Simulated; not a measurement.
# C4H9FOSi: molecular dynamics, part 2 of 2

Purpose: to follow the molecule's vibrations and see whether its bonds hold. The start is relaxed first. Runs: 141 steps of 0.5 fs under a Langevin thermostat at 400 K; 120 steps of 4 fs under a Langevin thermostat at 1000 K. SMILES of the start: C=C(F)OC(C)[SiH3].

RKS r2SCAN-D4/STO-3G. The steps go on from the part before.

### 6 Frames from the trajectory

Extended XYZ, with forces in eV/Å:

```xyz
16
time_fs=12.0 T=252 dE=0.3083
C    -0.410   -2.756   -1.195    0.343    1.637   -0.179
C     0.221   -1.567   -0.907   -1.053   -0.431    0.804
F     1.551   -1.528   -0.611    0.197    0.454    0.099
O    -0.556   -0.349   -0.695    0.966   -0.408   -0.182
C     0.245    0.769   -0.034    0.720   -0.748   -0.607
C    -0.471    2.062   -0.498   -1.931   -0.644   -2.174
Si    0.345    0.553    1.869   -0.405   -0.509   -0.458
H     0.124   -3.690   -1.285    0.337   -0.180   -0.140
H    -1.435   -2.700   -1.530   -0.538   -0.196    0.136
H     1.297    0.787   -0.467   -0.857   -0.124    0.320
H    -0.477    2.092   -1.649    0.227    0.078    1.738
H    -1.575    2.076   -0.215    1.517    0.015    0.065
H     0.042    2.940   -0.126    0.204    0.662    0.315
H     0.944   -0.741    2.120    0.203    0.191    0.114
H     1.073    1.646    2.457    0.187    0.058    0.067
H    -0.995    0.507    2.396   -0.118    0.145    0.080
16
time_fs=23.5 T=262 dE=0.3323
C    -0.479   -2.683   -1.299    0.015   -0.795   -0.272
C     0.158   -1.564   -0.907    1.184    0.350    0.926
F     1.527   -1.600   -0.639   -0.928    0.477   -0.221
O    -0.532   -0.360   -0.670   -0.423    0.731    0.143
C     0.261    0.758   -0.030    1.075   -0.434   -0.858
C    -0.446    2.078   -0.541    0.321    0.272   -0.095
Si    0.358    0.573    1.902    0.812   -0.697   -1.107
H     0.151   -3.562   -1.433   -0.233   -0.120   -0.132
H    -1.552   -2.758   -1.479    0.126    0.191    0.027
H     1.317    0.686   -0.481   -1.095    0.337    0.640
H    -0.386    2.167   -1.680   -0.427   -0.247    1.632
H    -1.492    2.132   -0.143    0.516   -0.267   -0.760
H     0.066    2.967   -0.103    0.025   -0.465   -0.286
H     1.153   -0.604    2.209   -0.404   -0.062   -0.099
H     1.060    1.626    2.530    0.369    0.947    0.100
H    -0.941    0.531    2.443   -0.934   -0.218    0.362
16
time_fs=35.0 T=244 dE=0.4083
C    -0.527   -2.616   -1.423   -0.755   -0.597    0.361
C     0.141   -1.577   -0.849   -1.006   -0.151   -0.901
F     1.474   -1.643   -0.672    1.175    0.599    0.353
O    -0.531   -0.336   -0.640   -0.371   -0.789   -0.380
C     0.273    0.725   -0.040    1.572    0.511    1.154
C    -0.377    2.052   -0.533    0.462    0.903    0.428
Si    0.376    0.591    1.915    0.922   -1.622   -2.057
H     0.006   -3.537   -1.718   -0.238    0.505    0.321
H    -1.632   -2.626   -1.423    0.670    0.128   -0.320
H     1.352    0.735   -0.417   -0.983   -0.340    0.125
H    -0.379    2.101   -1.623    0.347   -0.074   -0.470
H    -1.442    2.100   -0.262    0.129    0.212    0.516
H     0.214    2.945   -0.144   -1.013   -1.105   -0.333
H     1.130   -0.625    2.248   -0.025    0.683   -0.100
H     0.975    1.779    2.334    0.739    1.096    0.691
H    -0.874    0.419    2.491   -1.624    0.041    0.610
16
time_fs=47.0 T=268 dE=0.3872
C    -0.621   -2.562   -1.516    0.544    0.183    0.433
C     0.089   -1.592   -0.863    0.509   -0.035   -1.054
F     1.465   -1.645   -0.680   -0.953    0.101    0.236
O    -0.560   -0.354   -0.615    0.174    0.296    0.678
C     0.325    0.704    0.037   -0.438   -0.966   -1.817
C    -0.302    2.010   -0.522    1.287    0.525    2.397
Si    0.397    0.599    1.887    1.805   -1.635   -0.023
H    -0.146   -3.486   -1.852   -0.107    0.114    0.129
H    -1.675   -2.382   -1.716   -0.065   -0.145    0.026
H     1.333    0.571   -0.413    0.045    0.170    0.187
H    -0.242    1.982   -1.575   -0.193    0.182   -1.992
H    -1.312    2.140   -0.167   -0.988   -0.156   -0.041
H     0.256    2.884   -0.133    0.041   -0.252   -0.334
H     1.333   -0.478    2.270   -0.685    0.419   -0.132
H     0.950    1.794    2.321    0.658    1.539    0.614
H    -0.861    0.452    2.444   -1.634   -0.339    0.694
16
time_fs=59.0 T=293 dE=0.3725
C    -0.689   -2.504   -1.573    0.970   -0.656   -0.361
C     0.074   -1.566   -0.983    0.004    0.865    0.695
F     1.410   -1.638   -0.665   -0.468   -0.356   -0.130
O    -0.582   -0.378   -0.549    0.096   -0.243   -0.279
C     0.359    0.622   -0.014   -0.016    1.195    0.668
C    -0.211    1.993   -0.485   -1.255   -1.930   -2.071
Si    0.433    0.620    1.888    1.616   -1.870   -0.562
H    -0.276   -3.455   -1.861    0.293   -0.454   -0.174
H    -1.668   -2.267   -1.923   -1.012    0.271    0.046
H     1.380    0.503   -0.397    0.312   -0.245   -0.489
H    -0.272    2.032   -1.593    0.084   -0.222    0.294
H    -1.235    2.100   -0.137   -0.385    0.225    0.402
H     0.370    2.813   -0.204    1.438    1.858    1.122
H     1.350   -0.437    2.357   -0.484    0.492   -0.233
H     0.895    1.844    2.367    0.513    1.372    0.384
H    -0.835    0.383    2.383   -1.706   -0.303    0.689
16
time_fs=70.5 T=252 dE=0.4837
C    -0.701   -2.486   -1.666   -0.121    0.723    0.136
C     0.035   -1.510   -1.068   -0.231   -1.233    0.911
F     1.333   -1.658   -0.659    0.397   -0.164   -0.504
O    -0.605   -0.399   -0.493   -0.142    0.534   -0.156
C     0.415    0.611   -0.051   -1.146   -0.225    1.043
C    -0.144    1.981   -0.491   -1.096   -0.818   -1.579
Si    0.465    0.636    1.911    1.724   -1.919   -1.622
H    -0.313   -3.462   -1.925    0.186   -0.110   -0.159
H    -1.758   -2.256   -1.783   -0.072   -0.243   -0.286
H     1.335    0.374   -0.596    0.710    0.159    0.256
H    -0.277    2.040   -1.619    0.207    0.049    1.421
H    -1.115    2.158    0.003    0.074    0.045   -0.229
H     0.551    2.704   -0.140    0.903    1.488    0.142
H     1.301   -0.462    2.459   -0.217    0.932   -0.337
H     0.848    1.936    2.288    0.459    0.869    0.505
H    -0.822    0.354    2.348   -1.634   -0.087    0.458
```

On run 1: Against a set 400 K the second half averages 268 K with a spread of 38 K; 25 meV/atom has gone into potential energy, and a thermostat that acts over some 1000 fs has not made it up in 70 fs. The bonds all hold.

### 7 Run 2

120 steps of 4 fs under a Langevin thermostat at 1000 K, starting from the last frame of an earlier run, with new velocities.

Contents of input.yaml:

```yaml
crystal:
  periodic: [false, false, false]
  atoms:
    - { symbol: C, position_ang: [-0.70087, -2.486308, -1.665957] }
    - { symbol: C, position_ang: [0.034809, -1.510547, -1.068436] }
    - { symbol: F, position_ang: [1.333156, -1.657977, -0.658565] }
    - { symbol: O, position_ang: [-0.605444, -0.398556, -0.492872] }
    - { symbol: C, position_ang: [0.414693, 0.611441, -0.0512] }
    - { symbol: C, position_ang: [-0.144488, 1.980589, -0.49122] }
    - { symbol: Si, position_ang: [0.464543, 0.635946, 1.911396] }
    - { symbol: H, position_ang: [-0.312932, -3.462403, -1.924839] }
    - { symbol: H, position_ang: [-1.757888, -2.255721, -1.783387] }
    - { symbol: H, position_ang: [1.334937, 0.373863, -0.595546] }
    - { symbol: H, position_ang: [-0.277272, 2.04016, -1.618806] }
    - { symbol: H, position_ang: [-1.114591, 2.157816, 0.003124] }
    - { symbol: H, position_ang: [0.550852, 2.704331, -0.139903] }
    - { symbol: H, position_ang: [1.300731, -0.462053, 2.459203] }
    - { symbol: H, position_ang: [0.848409, 1.935898, 2.288313] }
    - { symbol: H, position_ang: [-0.822337, 0.35417, 2.347724] }
basis:
  gaussian: { orbitals: STO-3G }
hamiltonian:
  xc: r2scan
  dispersion: d4
md:
  timestep: 4.0
  n_steps: 120
  ensemble: nvt_langevin
  temperature: 1000.0
  initial_velocities: maxwell_boltzmann
  seed: 79864
  friction: 0.001
scf:
  lower_state_search: "off"
```

The run is started by

```console
dft run input.yaml --threads 1 --pin off --max-ram 2048MiB --backend cpu --events-out ev --progress --plain --runs-dir out
```

Output:

```text
Warning: RAYON_NUM_THREADS=1 ignored (pool sized by the plan → 1); use --threads N
Engine: dft, aarch64-unknown-linux-gnu
Functional definition: r2SCAN
  parameter k0 = 0.174
  parameter k1 = 0.065
  parameter a1 = 4.9479
  exchange = r2scan_x(k0 = k0, k1 = k1, a1 = a1)
  correlation = r2scan_c
these checks for a lower state are left out or cut short: stability, starts, cluster_reference, orbital_swaps, neighbouring_geometries, increment
717 factors; integrals over basis functions are off by at most 1.7e-5 eV
mean field evaluation 1: about -16718.6073 eV, gradient 2.7e1 eV
mean field evaluation 2: about -16713.0906 eV, gradient 4.7e1 eV
mean field evaluation 4: about -16720.8379 eV, gradient 2.9e0 eV
mean field evaluation 8: about -16720.6796 eV, gradient 5.7e-2 eV
mean field evaluation 16: about -16720.6796 eV, gradient 8.1e-6 eV
mean field -16720.67963067 eV, -614.4736427433 hartree, gradient 9.6e-7 eV, S^2 0.000000; 0 other end points of the search recorded, 0 dependent functions left out
[... from here on, the SCF cycles and remarks between the steps are left out, and one step in 2 is shown ...]
md step     0: t =     0.00 fs  T =   937.5 K  F+E_penalty+E_count = -16720.77412995 eV  E_kin = 1.938900 eV  (15 SCF iters)
md step     1: t =     4.00 fs  T =  1380.2 K  F+E_penalty+E_count = -16718.13373984 eV  E_kin = 2.854423 eV  (17 SCF iters, 7 dispersion substeps)
md step     3: t =    12.00 fs  T = 163857.2 K  F+E_penalty+E_count = -16686.98338659 eV  E_kin = 338.882830 eV  (74 SCF iters, 43 dispersion substeps)
md step     5: t =    20.00 fs  T = 176328.9 K  F+E_penalty+E_count = -16672.29885020 eV  E_kin = 364.676469 eV  (383 SCF iters, 45 dispersion substeps)
md step     7: t =    28.00 fs  T = 180833.1 K  F+E_penalty+E_count = -16660.40179781 eV  E_kin = 373.991852 eV  (2371 SCF iters, 41 dispersion substeps)
md step     9: t =    36.00 fs  T = 177478.4 K  F+E_penalty+E_count = -16658.61162542 eV  E_kin = 367.053648 eV  (1333 SCF iters, 41 dispersion substeps)
md step    11: t =    44.00 fs  T = 174364.6 K  F+E_penalty+E_count = -16658.24700789 eV  E_kin = 360.613928 eV  (696 SCF iters, 41 dispersion substeps)
md step    12: t =    48.00 fs  T = 173411.7 K  F+E_penalty+E_count = -16659.04783881 eV  E_kin = 358.643045 eV  (706 SCF iters, 41 dispersion substeps)
[... 3 lines left out ...]
[...]
Error: SIGTERM received: run cancelled behind 678 evaluations of the mean field
```

It took 17 min on 1 thread of an Arm CPU, shared host.

### 8 Frames and traces

The run was stopped at its time limit after 12 steps, short of the number asked for. What follows covers the steps that were done.

Every step; energies are changes from step 0:

```csv
time (fs),T (K),potential energy change (meV/atom)
0.0,938,0.0
4.0,1380,165.0
8.0,37972,1458.8
12.0,163857,2111.9
16.0,173047,2480.9
20.0,176329,3029.7
24.0,183162,3564.4
28.0,180833,3773.3
32.0,178544,3901.5
36.0,177478,3885.2
40.0,176676,3774.2
44.0,174365,3907.9
48.0,173412,3857.9
```

time (fs), T (K) and a bar:
```
      0.0        938 
      4.0       1380 
      8.0      37972 ######
     12.0     163857 ###########################
     16.0     173047 ############################
     20.0     176329 #############################
     24.0     183162 ##############################
     28.0     180833 ##############################
     32.0     178544 #############################
     36.0     177478 #############################
     40.0     176676 #############################
     44.0     174365 #############################
     48.0     173412 ############################
```

Bonds that form or break, judged by distance (formed within 1.15 times the sum of covalent radii and held on average over 12 fs, broken when stretched by half; pairs already stretched at the start don't count as bonds):

```csv
time (fs),bond,event
8.0,C6–H11,breaks
12.0,C1–H8,breaks
12.0,C6–H12,breaks
16.0,C1–O4,forms
16.0,C1–H9,breaks
20.0,C6–H13,breaks
24.0,C5–H10,breaks
24.0,Si7–H14,breaks
28.0,C1–C2,breaks
28.0,C2–O4,breaks
28.0,C5–C6,breaks
40.0,O4–C5,breaks
```

Reading of run 2. The run blows up, reaching 183162 K, so it describes no real motion.

### 9 Summary of results

The summary covers parts 1 to 2.

| quantity | value |
| --- | --- |
| relaxation of the start | 13 moves, 0.811 eV lower |
| run 1: length | 141 steps of 0.5 fs |
| run 1: temperature, first and last step | 375 and 252 K |
| run 1: temperature, second half | mean 268 K, from 205 to 364 K |
| run 1: potential energy, second half | +25 meV/atom from this run's first step |
| run 1: bonds formed or broken | 0 |
| run 2: length | 12 steps of 4 fs, cut short |
| run 2: temperature, first and last step | 938 and 173412 K |
| run 2: temperature, second half | mean 177781 K, from 173412 to 183162 K |
| run 2: potential energy, second half | +3809 meV/atom from this run's first step |
| run 2: bonds formed or broken | 12 |

In words: Mean temperatures of the second halves: 268 K, none that means anything (unstable run). Bonds changed in run 2 (an artefact of the unstable or too long step). The run was cut short, and these figures cover the steps done. The nuclei move classically, without zero-point motion, which matters most for hydrogen. In so small a basis the energies are only a sketch.
